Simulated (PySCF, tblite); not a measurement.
# C8H7FO: Lewis adducts, NMR shifts, part 4 of 4

tblite 0.8.0 and PySCF 2.14.0. Atoms count from 0. Earlier steps stand in the parts before.

### 24 Single point (C₈H₈FO−): wB97X-D3(BJ)/6-311+G** in acetonitrile

Geometry: PBE0-D3(BJ)/ma-def2-SVP.

Job settings and geometry (Å):

```
{"job": {"kind": "sp", "xc": "wB97X", "basis": "6-311+G**", "d3": "d3bj", "grid": 2, "solvent": "acetonitrile", "scf": {"guess": "1e", "max_cycle": 100, "fallback": true}}, "charge": -1, "multiplicity": 1}
C     -2.564368    -0.606298     0.146940
C     -1.790162     0.661295    -0.317511
O     -2.162768     1.760285     0.315347
C     -0.276124     0.358263    -0.197859
C      0.383650    -0.663654    -0.889533
C      1.755835    -0.880950    -0.739217
C      2.465955    -0.050533     0.119164
F      3.801708    -0.247721     0.269391
C      1.851007     0.978946     0.817235
C      0.478604     1.174766     0.647894
H     -2.294862    -1.528154    -0.403554
H     -3.641362    -0.417194     0.011193
H     -2.381586    -0.766247     1.223565
H     -0.185108    -1.304266    -1.572753
H      2.277889    -1.676617    -1.277077
H      2.449742     1.615024     1.475065
H     -0.089788     1.971011     1.143353
H     -1.951656     0.688065    -1.449531
```

The program printed:

```text
final grid: 155456 points
cycle   1  E = -356.5411388645  dE =  2.373e+01  |g| = 1.396e+01  |ddm| = 6.490e+04
cycle   2  E = -408.1801270371  dE = -5.164e+01  |g| = 1.650e+01  |ddm| = 6.493e+04
cycle   3  E = -459.5660881058  dE = -5.139e+01  |g| = 8.822e+00  |ddm| = 4.203e+01
cycle   4  E = -462.0644508901  dE = -2.498e+00  |g| = 7.984e+00  |ddm| = 4.075e+01
cycle   5  E = -479.0061628560  dE = -1.694e+01  |g| = 4.651e+00  |ddm| = 5.351e+01
cycle   6  E = -484.9352051910  dE = -5.929e+00  |g| = 9.204e-01  |ddm| = 5.681e+01
cycle   7  E = -485.0771130005  dE = -1.419e-01  |g| = 5.196e-01  |ddm| = 1.144e+01
cycle   8  E = -485.1287815316  dE = -5.167e-02  |g| = 1.963e-01  |ddm| = 1.572e+00
cycle   9  E = -485.1387626766  dE = -9.981e-03  |g| = 5.338e-02  |ddm| = 1.192e+00
cycle  10  E = -485.1394876532  dE = -7.250e-04  |g| = 3.113e-02  |ddm| = 6.276e-01
cycle  11  E = -485.1396784566  dE = -1.908e-04  |g| = 6.928e-03  |ddm| = 8.385e-02
cycle  12  E = -485.1397008623  dE = -2.241e-05  |g| = 3.720e-03  |ddm| = 8.304e-02
cycle  13  E = -485.1397096874  dE = -8.825e-06  |g| = 1.262e-03  |ddm| = 4.723e-02
cycle  14  E = -485.1397119071  dE = -2.220e-06  |g| = 4.164e-04  |ddm| = 2.209e-02
cycle  15  E = -485.1397121951  dE = -2.880e-07  |g| = 2.110e-04  |ddm| = 4.341e-03
cycle  16  E = -485.1397122377  dE = -4.265e-08  |g| = 8.404e-05  |ddm| = 4.245e-03
cycle  17  E = -485.1397122438  dE = -6.119e-09  |g| = 2.567e-05  |ddm| = 1.788e-03
converged SCF energy = -485.1397122438
```

It took 38 s on 1 thread of Arm Neoverse V2, shared host; peak memory 1.6 GiB.

### 25 Single point (C₈H₇FO): wB97X-D3(BJ)/6-311+G** in acetonitrile

Geometry: PBE0-D3(BJ)/ma-def2-SVP.

Job settings and geometry (Å):

```
{"job": {"kind": "sp", "xc": "wB97X", "basis": "6-311+G**", "d3": "d3bj", "grid": 2, "solvent": "acetonitrile", "scf": {"guess": "1e", "max_cycle": 100, "fallback": true}}, "charge": 0, "multiplicity": 1}
C     -2.656853    -0.627101    -0.136482
C     -1.728868     0.476243     0.305935
O     -2.164126     1.500822     0.788952
C     -0.255593     0.282580     0.138874
C      0.297796    -0.877208    -0.419472
C      1.675792    -1.015067    -0.558019
C      2.493679     0.023576    -0.129658
F      3.814968    -0.102928    -0.258538
C      1.978431     1.189233     0.430193
C      0.601369     1.309656     0.560045
H     -2.526803    -0.845682    -1.207501
H     -3.691955    -0.317489     0.048559
H     -2.450191    -1.556419     0.416675
H     -0.346349    -1.691791    -0.755013
H      2.123228    -1.910967    -0.991044
H      2.658308     1.979208     0.753634
H      0.154748     2.207049     0.993606
```

The program printed:

```text
final grid: 150080 points
cycle   1  E = -356.8738076055  dE =  2.706e+01  |g| = 1.420e+01  |ddm| = 7.033e+04
cycle   2  E = -415.2178756731  dE = -5.834e+01  |g| = 1.616e+01  |ddm| = 7.035e+04
cycle   3  E = -462.7931692401  dE = -4.758e+01  |g| = 8.156e+00  |ddm| = 7.277e+01
cycle   4  E = -468.6605240946  dE = -5.867e+00  |g| = 5.810e+00  |ddm| = 5.005e+01
cycle   5  E = -472.4945022802  dE = -3.834e+00  |g| = 6.404e+00  |ddm| = 1.203e+02
cycle   6  E = -483.4358891237  dE = -1.094e+01  |g| = 2.227e+00  |ddm| = 1.232e+02
cycle   7  E = -484.1678833001  dE = -7.320e-01  |g| = 1.073e+00  |ddm| = 1.680e+01
cycle   8  E = -484.4104939523  dE = -2.426e-01  |g| = 3.352e-01  |ddm| = 3.828e+00
cycle   9  E = -484.4371881832  dE = -2.669e-02  |g| = 1.111e-01  |ddm| = 2.099e+00
cycle  10  E = -484.4406000262  dE = -3.412e-03  |g| = 4.624e-02  |ddm| = 4.484e-01
cycle  11  E = -484.4411122148  dE = -5.122e-04  |g| = 3.206e-02  |ddm| = 2.982e-01
cycle  12  E = -484.4413498860  dE = -2.377e-04  |g| = 1.693e-02  |ddm| = 2.053e-01
cycle  13  E = -484.4414405681  dE = -9.068e-05  |g| = 3.909e-03  |ddm| = 1.630e-01
cycle  14  E = -484.4414492574  dE = -8.689e-06  |g| = 9.998e-04  |ddm| = 5.657e-02
cycle  15  E = -484.4414497226  dE = -4.652e-07  |g| = 3.672e-04  |ddm| = 9.712e-03
cycle  16  E = -484.4414498271  dE = -1.045e-07  |g| = 1.332e-04  |ddm| = 6.404e-03
cycle  17  E = -484.4414498387  dE = -1.161e-08  |g| = 4.983e-05  |ddm| = 1.440e-03
cycle  18  E = -484.4414498402  dE = -1.488e-09  |g| = 2.574e-05  |ddm| = 3.963e-04
converged SCF energy = -484.4414498402
```

It took 36 s on 1 thread of Arm Neoverse V2, shared host; peak memory 1.5 GiB.

### 26 Single point (H−): wB97X-D3(BJ)/aug-cc-pVQZ in acetonitrile

Geometry: atom.

Job settings and geometry (Å):

```
{"job": {"kind": "sp", "xc": "wB97X", "basis": "aug-cc-pVQZ", "d3": "d3bj", "grid": 2, "solvent": "acetonitrile", "scf": {"guess": "1e", "max_cycle": 100, "fallback": true}}, "charge": -1, "multiplicity": 1}
H      0.000000     0.000000     0.000000
```

The program printed:

```text
final grid: 5376 points
cycle   1  E = -0.6630287754  dE = -6.453e-02  |g| = 4.130e-02  |ddm| = 1.092e+00
cycle   2  E = -0.6636233850  dE = -5.946e-04  |g| = 1.059e-02  |ddm| = 1.324e-01
cycle   3  E = -0.6637055009  dE = -8.212e-05  |g| = 1.787e-03  |ddm| = 3.933e-02
cycle   4  E = -0.6637092292  dE = -3.728e-06  |g| = 1.866e-04  |ddm| = 8.546e-03
cycle   5  E = -0.6637092812  dE = -5.207e-08  |g| = 2.606e-05  |ddm| = 1.708e-03
cycle   6  E = -0.6637092825  dE = -1.219e-09  |g| = 1.676e-07  |ddm| = 2.415e-04
converged SCF energy = -0.6637092825
```

It took 0.06 s on 1 thread of Arm Neoverse V2, shared host.

### 27 Single point (C₈H₇F₂O−): wB97X-D3(BJ)/6-311+G**

Geometry: PBE0-D3(BJ)/ma-def2-SVP.

Job settings and geometry (Å):

```
{"job": {"kind": "sp", "xc": "wB97X", "basis": "6-311+G**", "d3": "d3bj", "grid": 2, "scf": {"guess": "1e", "max_cycle": 100, "fallback": true}}, "charge": -1, "multiplicity": 1}
C     -2.559500     0.124905    -0.686773
C     -1.762578     0.371474     0.609105
O     -2.032347     1.428659     1.240198
C     -0.257311     0.088713     0.399701
C      0.255322    -1.155094     0.016680
C      1.624043    -1.343095    -0.182491
C      2.476956    -0.262570     0.003776
F      3.808067    -0.437595    -0.187354
C      2.007464     0.985089     0.386536
C      0.634187     1.145902     0.583686
H     -2.299340     0.908610    -1.417265
H     -3.627805     0.212235    -0.440842
H     -2.371430    -0.861814    -1.138788
H     -0.432849    -1.995819    -0.096174
H      2.037227    -2.313471    -0.468119
H      2.712189     1.807820     0.529869
H      0.197878     2.095421     0.907671
F     -2.165281    -0.935091     1.414567
```

The program printed:

```text
final grid: 161688 points
cycle   1  E = -387.3928658722  dE =  7.797e+01  |g| = 1.526e+01  |ddm| = 1.287e+05
cycle   2  E = -467.8140910365  dE = -8.042e+01  |g| = 1.811e+01  |ddm| = 1.288e+05
cycle   3  E = -557.3789256467  dE = -8.956e+01  |g| = 8.680e+00  |ddm| = 3.742e+01
cycle   4  E = -558.8323519989  dE = -1.453e+00  |g| = 8.960e+00  |ddm| = 1.016e+02
cycle   5  E = -567.1321325893  dE = -8.300e+00  |g| = 6.936e+00  |ddm| = 8.661e+01
cycle   6  E = -580.4486582063  dE = -1.332e+01  |g| = 3.579e+00  |ddm| = 5.109e+01
cycle   7  E = -584.0289064478  dE = -3.580e+00  |g| = 1.089e+00  |ddm| = 3.133e+01
cycle   8  E = -584.3068674073  dE = -2.780e-01  |g| = 5.174e-01  |ddm| = 1.422e+01
cycle   9  E = -584.3451976793  dE = -3.833e-02  |g| = 2.656e-01  |ddm| = 3.215e+00
cycle  10  E = -584.3591624362  dE = -1.396e-02  |g| = 5.973e-02  |ddm| = 1.906e+00
cycle  11  E = -584.3600779463  dE = -9.155e-04  |g| = 2.343e-02  |ddm| = 4.627e-01
cycle  12  E = -584.3602955359  dE = -2.176e-04  |g| = 7.347e-03  |ddm| = 2.158e-01
cycle  13  E = -584.3603544728  dE = -5.894e-05  |g| = 4.406e-03  |ddm| = 1.640e-01
cycle  14  E = -584.3603666566  dE = -1.218e-05  |g| = 1.482e-03  |ddm| = 6.467e-02
cycle  15  E = -584.3603695932  dE = -2.937e-06  |g| = 4.577e-04  |ddm| = 4.203e-02
cycle  16  E = -584.3603698567  dE = -2.635e-07  |g| = 2.399e-04  |ddm| = 8.179e-03
cycle  17  E = -584.3603699051  dE = -4.837e-08  |g| = 8.307e-05  |ddm| = 3.166e-03
cycle  18  E = -584.3603699128  dE = -7.760e-09  |g| = 4.226e-05  |ddm| = 2.304e-03
converged SCF energy = -584.3603699128
```

Wall time 45 s (1 thread of Arm Neoverse V2, shared host); peak memory 1.6 GiB.

### 28 Single point (F−): wB97X-D3(BJ)/6-311+G**

Geometry: atom.

Job settings and geometry (Å):

```
{"job": {"kind": "sp", "xc": "wB97X", "basis": "6-311+G**", "d3": "d3bj", "grid": 2, "scf": {"guess": "1e", "max_cycle": 100, "fallback": true}}, "charge": -1, "multiplicity": 1}
F      0.000000     0.000000     0.000000
```

The program printed:

```text
final grid: 11608 points
cycle   1  E = -85.3776334582  dE =  3.352e-01  |g| = 4.069e+00  |ddm| = 8.307e+00
cycle   2  E = -93.2978709532  dE = -7.920e+00  |g| = 7.974e+00  |ddm| = 7.906e+00
cycle   3  E = -96.1712761043  dE = -2.873e+00  |g| = 5.583e+00  |ddm| = 9.271e-01
cycle   4  E = -98.8719575711  dE = -2.701e+00  |g| = 2.703e+00  |ddm| = 1.215e+00
cycle   5  E = -99.7351493359  dE = -8.632e-01  |g| = 1.005e+00  |ddm| = 6.416e-01
cycle   6  E = -99.8890946497  dE = -1.539e-01  |g| = 7.844e-02  |ddm| = 3.872e-01
cycle   7  E = -99.8904999201  dE = -1.405e-03  |g| = 7.756e-03  |ddm| = 7.130e-02
cycle   8  E = -99.8905148068  dE = -1.489e-05  |g| = 1.747e-03  |ddm| = 9.581e-03
cycle   9  E = -99.8905152828  dE = -4.760e-07  |g| = 3.031e-04  |ddm| = 7.785e-04
cycle  10  E = -99.8905152951  dE = -1.231e-08  |g| = 2.790e-05  |ddm| = 9.989e-05
cycle  11  E = -99.8905152952  dE = -1.021e-10  |g| = 1.420e-06  |ddm| = 1.032e-05
converged SCF energy = -99.8905152952
```

Run time: 0.1 s. Hardware: 1 thread of Arm Neoverse V2, shared host.

### 29 Single point (C8H7F2O−): wB97X-D3(BJ)/6-311+G** in acetonitrile

Geometry: PBE0-D3(BJ)/ma-def2-SVP.

Job settings and geometry (Å):

```
{"job": {"kind": "sp", "xc": "wB97X", "basis": "6-311+G**", "d3": "d3bj", "grid": 2, "solvent": "acetonitrile", "scf": {"guess": "1e", "max_cycle": 100, "fallback": true}}, "charge": -1, "multiplicity": 1}
C     -2.559500     0.124905    -0.686773
C     -1.762578     0.371474     0.609105
O     -2.032347     1.428659     1.240198
C     -0.257311     0.088713     0.399701
C      0.255322    -1.155094     0.016680
C      1.624043    -1.343095    -0.182491
C      2.476956    -0.262570     0.003776
F      3.808067    -0.437595    -0.187354
C      2.007464     0.985089     0.386536
C      0.634187     1.145902     0.583686
H     -2.299340     0.908610    -1.417265
H     -3.627805     0.212235    -0.440842
H     -2.371430    -0.861814    -1.138788
H     -0.432849    -1.995819    -0.096174
H      2.037227    -2.313471    -0.468119
H      2.712189     1.807820     0.529869
H      0.197878     2.095421     0.907671
F     -2.165281    -0.935091     1.414567
```

The program printed:

```text
final grid: 161688 points
cycle   1  E = -449.7643296154  dE =  1.886e+01  |g| = 1.316e+01  |ddm| = 9.337e+04
cycle   2  E = -511.8369362348  dE = -6.207e+01  |g| = 1.762e+01  |ddm| = 9.341e+04
cycle   3  E = -558.2248059133  dE = -4.639e+01  |g| = 9.092e+00  |ddm| = 3.726e+01
cycle   4  E = -556.3158287720  dE =  1.909e+00  |g| = 9.660e+00  |ddm| = 7.839e+01
cycle   5  E = -579.7189607663  dE = -2.340e+01  |g| = 3.960e+00  |ddm| = 6.587e+01
cycle   6  E = -583.0636945119  dE = -3.345e+00  |g| = 2.389e+00  |ddm| = 1.657e+01
cycle   7  E = -584.3723417369  dE = -1.309e+00  |g| = 5.882e-01  |ddm| = 1.666e+01
cycle   8  E = -584.4339617485  dE = -6.162e-02  |g| = 3.670e-01  |ddm| = 3.549e+00
cycle   9  E = -584.4546773378  dE = -2.072e-02  |g| = 7.004e-02  |ddm| = 1.183e+00
cycle  10  E = -584.4556112773  dE = -9.339e-04  |g| = 2.525e-02  |ddm| = 2.936e-01
cycle  11  E = -584.4557600547  dE = -1.488e-04  |g| = 1.137e-02  |ddm| = 1.765e-01
cycle  12  E = -584.4557977878  dE = -3.773e-05  |g| = 4.039e-03  |ddm| = 1.158e-01
cycle  13  E = -584.4558017373  dE = -3.949e-06  |g| = 1.925e-03  |ddm| = 2.365e-02
cycle  14  E = -584.4558031087  dE = -1.371e-06  |g| = 5.433e-04  |ddm| = 2.097e-02
cycle  15  E = -584.4558032036  dE = -9.491e-08  |g| = 2.157e-04  |ddm| = 2.990e-03
cycle  16  E = -584.4558032253  dE = -2.179e-08  |g| = 7.034e-05  |ddm| = 1.918e-03
cycle  17  E = -584.4558032306  dE = -5.218e-09  |g| = 3.885e-05  |ddm| = 1.185e-03
converged SCF energy = -584.4558032306
```

Run time: 44 s. Hardware: 1 thread of Arm Neoverse V2, shared host; peak memory 1.6 GiB.

### 30 Single point (F−): wB97X-D3(BJ)/6-311+G** in acetonitrile

Geometry: atom.

Job settings and geometry (Å):

```
{"job": {"kind": "sp", "xc": "wB97X", "basis": "6-311+G**", "d3": "d3bj", "grid": 2, "solvent": "acetonitrile", "scf": {"guess": "1e", "max_cycle": 100, "fallback": true}}, "charge": -1, "multiplicity": 1}
F      0.000000     0.000000     0.000000
```

The program printed:

```text
final grid: 11608 points
cycle   1  E = -85.6278605510  dE =  2.307e-01  |g| = 4.153e+00  |ddm| = 8.021e+00
cycle   2  E = -93.4957221581  dE = -7.868e+00  |g| = 7.945e+00  |ddm| = 7.592e+00
cycle   3  E = -96.4615254104  dE = -2.966e+00  |g| = 5.456e+00  |ddm| = 9.614e-01
cycle   4  E = -99.1186458388  dE = -2.657e+00  |g| = 2.553e+00  |ddm| = 1.217e+00
cycle   5  E = -99.9032493739  dE = -7.846e-01  |g| = 9.094e-01  |ddm| = 6.176e-01
cycle   6  E = -100.0286303611  dE = -1.254e-01  |g| = 6.198e-02  |ddm| = 3.460e-01
cycle   7  E = -100.0294927879  dE = -8.624e-04  |g| = 6.645e-03  |ddm| = 5.512e-02
cycle   8  E = -100.0295034189  dE = -1.063e-05  |g| = 1.358e-03  |ddm| = 7.625e-03
cycle   9  E = -100.0295036979  dE = -2.791e-07  |g| = 2.320e-04  |ddm| = 5.488e-04
cycle  10  E = -100.0295037052  dE = -7.287e-09  |g| = 1.828e-05  |ddm| = 7.904e-05
converged SCF energy = -100.0295037052
```

Wall time 0.11 s (1 thread of Arm Neoverse V2, shared host).

### 31 Lewis adducts: wB97X-D3(BJ)/6-311+G**

This step combines the energies above: geometries from PBE0-D3(BJ)/ma-def2-SVP, zero-point and thermal terms from GFN2-xTB.

Job settings and geometry (Å):

```
{"job": {"kind": "la", "atoms": [1], "partners": ["H-", "F-"], "geom": {"xc": "PBE0", "basis": "ma-def2-SVP", "d3": "d3bj", "grid": 1}, "level": {"xc": "wB97X", "basis": "6-311+G**", "d3": "d3bj", "scf": {"guess": "1e", "max_cycle": 100, "fallback": true}, "solvents": ["acetonitrile"]}}, "charge": 0, "multiplicity": 1}
C     -2.656853    -0.627101    -0.136482
C     -1.728868     0.476243     0.305935
O     -2.164126     1.500822     0.788952
C     -0.255593     0.282580     0.138874
C      0.297796    -0.877208    -0.419472
C      1.675792    -1.015067    -0.558019
C      2.493679     0.023576    -0.129658
F      3.814968    -0.102928    -0.258538
C      1.978431     1.189233     0.430193
C      0.601369     1.309656     0.560045
H     -2.526803    -0.845682    -1.207501
H     -3.691955    -0.317489     0.048559
H     -2.450191    -1.556419     0.416675
H     -0.346349    -1.691791    -0.755013
H      2.123228    -1.910967    -0.991044
H      2.658308     1.979208     0.753634
H      0.154748     2.207049     0.993606
```

Output (the driver's rows laid out field by field):

```text
Lewis adducts, wB97X-D3(BJ)/6-311+G** // PBE0-D3(BJ)/ma-def2-SVP

row 1
  formula                 C8H8FO
  charge                  -1
  multiplicity            1
  smiles                  C[C@@H]([O-])c1ccc(F)cc1
  kept                    yes
  pieces                  1
  point_group             C1
  partner                 H-
  start_atom              1
  bound_to                1 C 1.144
  nearest                 1 C 1.144
  parent_bonds_kept       yes
  electronic              191.64
  enthalpy                178.0
  free_energy             147.16
  solution                acetonitrile 77.09
  partner_charge          0.017

row 2
  formula                 C8H7F2O
  charge                  -1
  multiplicity            1
  smiles                  CC(=O)c1ccc(F)cc1.[F-]
  kept                    no
  pieces                  2
  point_group             C1
  partner                 F-
  start_atom              1
  nearest                 1 C 1.587
  parent_bonds_kept       yes
  electronic              103.51
  enthalpy                103.98
  free_energy             68.21
  solution                acetonitrile -39.31
  partner_charge          -0.545
```

Wall time 4 min (1 thread of Arm Neoverse V2, shared host).

Energy given off on binding (kJ/mol, gas phase, 298 K for the thermal columns):

```
partner  nearest atom  electronic  enthalpy  free energy
     H-    C1, 1.14 Å       191.6     178.0        147.2
     F-    C1, 1.59 Å       103.5     104.0         68.2
```

Enthalpies in a continuum (kJ/mol, same sign): acetonitrile: H- 77.1, F- -39.3.

### 32 Results

What follows sums up all 4 parts.

```
                                                                  quantity                                                                                    value
                                 strongest single infrared mode (GFN2-xTB)                                                                    1260 cm⁻¹, 399 km/mol
                                              zero-point energy (GFN2-xTB)                                                                            79.0 kcal/mol
                                                               point group                                                                                       Cs
                                      rotational constants (main isotopes)                                                                     3.68, 0.77, 0.64 GHz
potential on the surface of density 0.002 e/bohr³, 1st and 99th percentile                                                                       -1.68 V and 1.33 V
                     binding enthalpy (−ΔH), H- (wB97X-D3(BJ)/ma-def2-SVP)                                                                             176.6 kJ/mol
                     binding enthalpy (−ΔH), F- (wB97X-D3(BJ)/ma-def2-SVP)                                                                             109.5 kJ/mol
    shieldings of C, H (PBE0/pcSseg-1, a mean where the table joins atoms)  C1 -12.4, C6 10.6, C4 47.0, C3 49.0, C5 64.0, C0 157.1, H13 23.1, H14 24.0 ppm and more
                       binding enthalpy (−ΔH), H- (wB97X-D3(BJ)/6-311+G**)                                                                             178.0 kJ/mol
                       binding enthalpy (−ΔH), F- (wB97X-D3(BJ)/6-311+G**)                                                                             104.0 kJ/mol
```

No mode is imaginary among the 45: a minimum at this level. The strongest single mode, at 1260 cm⁻¹, has its largest shares on C3, C1 and C6 (the list is cut at 3 atoms). Unscaled tight-binding wavenumbers are off by several per cent, some by more. Its intensities can rank the bands wrongly. Relaxing lowered the energy by 0.039 eV in 5 steps; the close pair that moved most is C0–H10, from 1.088 to 1.101 Å (PBE0/ma-def2-SVP). No frequency check was run at this level, so the end point may be a saddle. At wB97X-D3(BJ)/ma-def2-SVP the binding enthalpy (−ΔH) runs from 109.5 kJ/mol (F-) to 176.6 kJ/mol (H-). At PBE0/pcSseg-1: The largest span, 1250 ppm, is at O2, where the paramagnetic term is -717 ppm. NICS(1)zz of -26 ppm above the planar ring from C3 marks a diatropic (aromatic) ring current. At wB97X-D3(BJ)/6-311+G** the binding enthalpy (−ΔH) runs from 104.0 kJ/mol (F-) to 178.0 kJ/mol (H-).
